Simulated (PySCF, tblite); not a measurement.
**C₄H₉F₂NSi: geometry, infrared bands and NMR shifts**

Aim: predict the infrared bands and NMR shifts of C₄H₉F₂NSi (`F[SiH2]N[C@@H]1CC[C@@H]1F`).

The runs use tblite 0.8.0 and PySCF 2.14.0, with density-fitted response routines of our own; the level of theory stands in each step. All values are computed, except where a source is named. Atoms are numbered from 0 throughout.

**1. Starting geometry**

17 atoms, charge 0, multiplicity 1; geometry from: force field or distance geometry start.

Bonds of the start (Å): F0–Si1 1.68, Si1–N2 1.78, N2–C3 1.44, C3–C4 1.54, C4–C5 1.53, C5–C6 1.52, C6–F7 1.36, C6–C3 1.53, Si1–H8 1.47, Si1–H9 1.50, N2–H10 1.04, C3–H11 1.09, C4–H12 1.11, C4–H13 1.08, C5–H14 1.10, C5–H15 1.10, C6–H16 1.11.

**2. Relaxing the molecule with GFN2-xTB**

What the job is given:

```
{"job": {"kind": "relax", "xc": "GFN2-xTB", "basis": "xTB"}, "charge": 0, "multiplicity": 1}
F      2.648200     1.099700    -1.147100
Si     2.348700    -0.295500    -0.265700
N      0.915100    -0.147500     0.776900
C     -0.138600     0.665800     0.222700
C     -1.311100     0.700700     1.224900
C     -1.589600    -0.725800     0.747200
C     -1.078700    -0.225500    -0.599500
F     -0.459900    -1.158600    -1.376700
H      2.258800    -1.508400    -1.084600
H      3.478700    -0.527900     0.693900
H      1.207900     0.271100     1.679300
H      0.117100     1.615400    -0.238800
H     -2.080700     1.393000     0.818600
H     -1.011600     0.822900     2.251600
H     -0.849100    -1.383100     1.223000
H     -2.647900    -1.034000     0.794300
H     -1.814100     0.449700    -1.080400
```

The run is started by

```sh
$ OMP_NUM_THREADS=1 python probes_run.py task.json out
```

This one command runs all jobs of the session in turn.

**Question.** This job is followed by: GFN2-xTB harmonic vibrations, gas phase; GIAO PBE0/pcSseg-1 NMR shielding, non-relativistic, gas phase. What will the session give for the following? strongest single infrared mode (GFN2-xTB); zero-point energy (GFN2-xTB); 13C shifts against TMS (PBE0/pcSseg-1); 1H shifts against TMS (PBE0/pcSseg-1); 19F shifts against CFCl3 (PBE0/pcSseg-1); 29Si shifts against TMS (PBE0/pcSseg-1); 15N shifts against NH3 (PBE0/pcSseg-1).

The runs gave:

```
                                 quantity                                                     value
strongest single infrared mode (GFN2-xTB)                                     2301 cm⁻¹, 318 km/mol
             zero-point energy (GFN2-xTB)                                             79.9 kcal/mol
   13C shifts against TMS (PBE0/pcSseg-1)                                92.4, 50.1, 30.3, 27.1 ppm
    1H shifts against TMS (PBE0/pcSseg-1)  5.28, 5.07, 4.99, 3.76, 2.54, 2.29, 2.17, 1.80, 0.80 ppm
 19F shifts against CFCl3 (PBE0/pcSseg-1)                                        -208.8, -213.4 ppm
  29Si shifts against TMS (PBE0/pcSseg-1)                                                 -16.7 ppm
   15N shifts against NH3 (PBE0/pcSseg-1)                                                  53.6 ppm
```

Over 120 steps the energy fell by 1.037 eV; of the close pairs, F0–Si1 changed most, 1.677 to 1.610 Å. No mode is imaginary among the 45: a minimum at this level. The strongest single mode, at 2301 cm⁻¹, moves mainly H8. Unscaled tight-binding wavenumbers are off by several per cent, some by more. Its intensities can rank the bands wrongly. C6 (sp3 CH bonded to F) lies farthest downfield among carbon, at 92.4 ppm; deshielded by the electronegative neighbour.

Wall times with 17 atoms in the input: PBE0/pcSseg-1 NMR shielding in PySCF, 53 s, on one thread of Arm Neoverse N1. Each time covers all that its run computed. The hosts were shared with other jobs, which can slow a run.
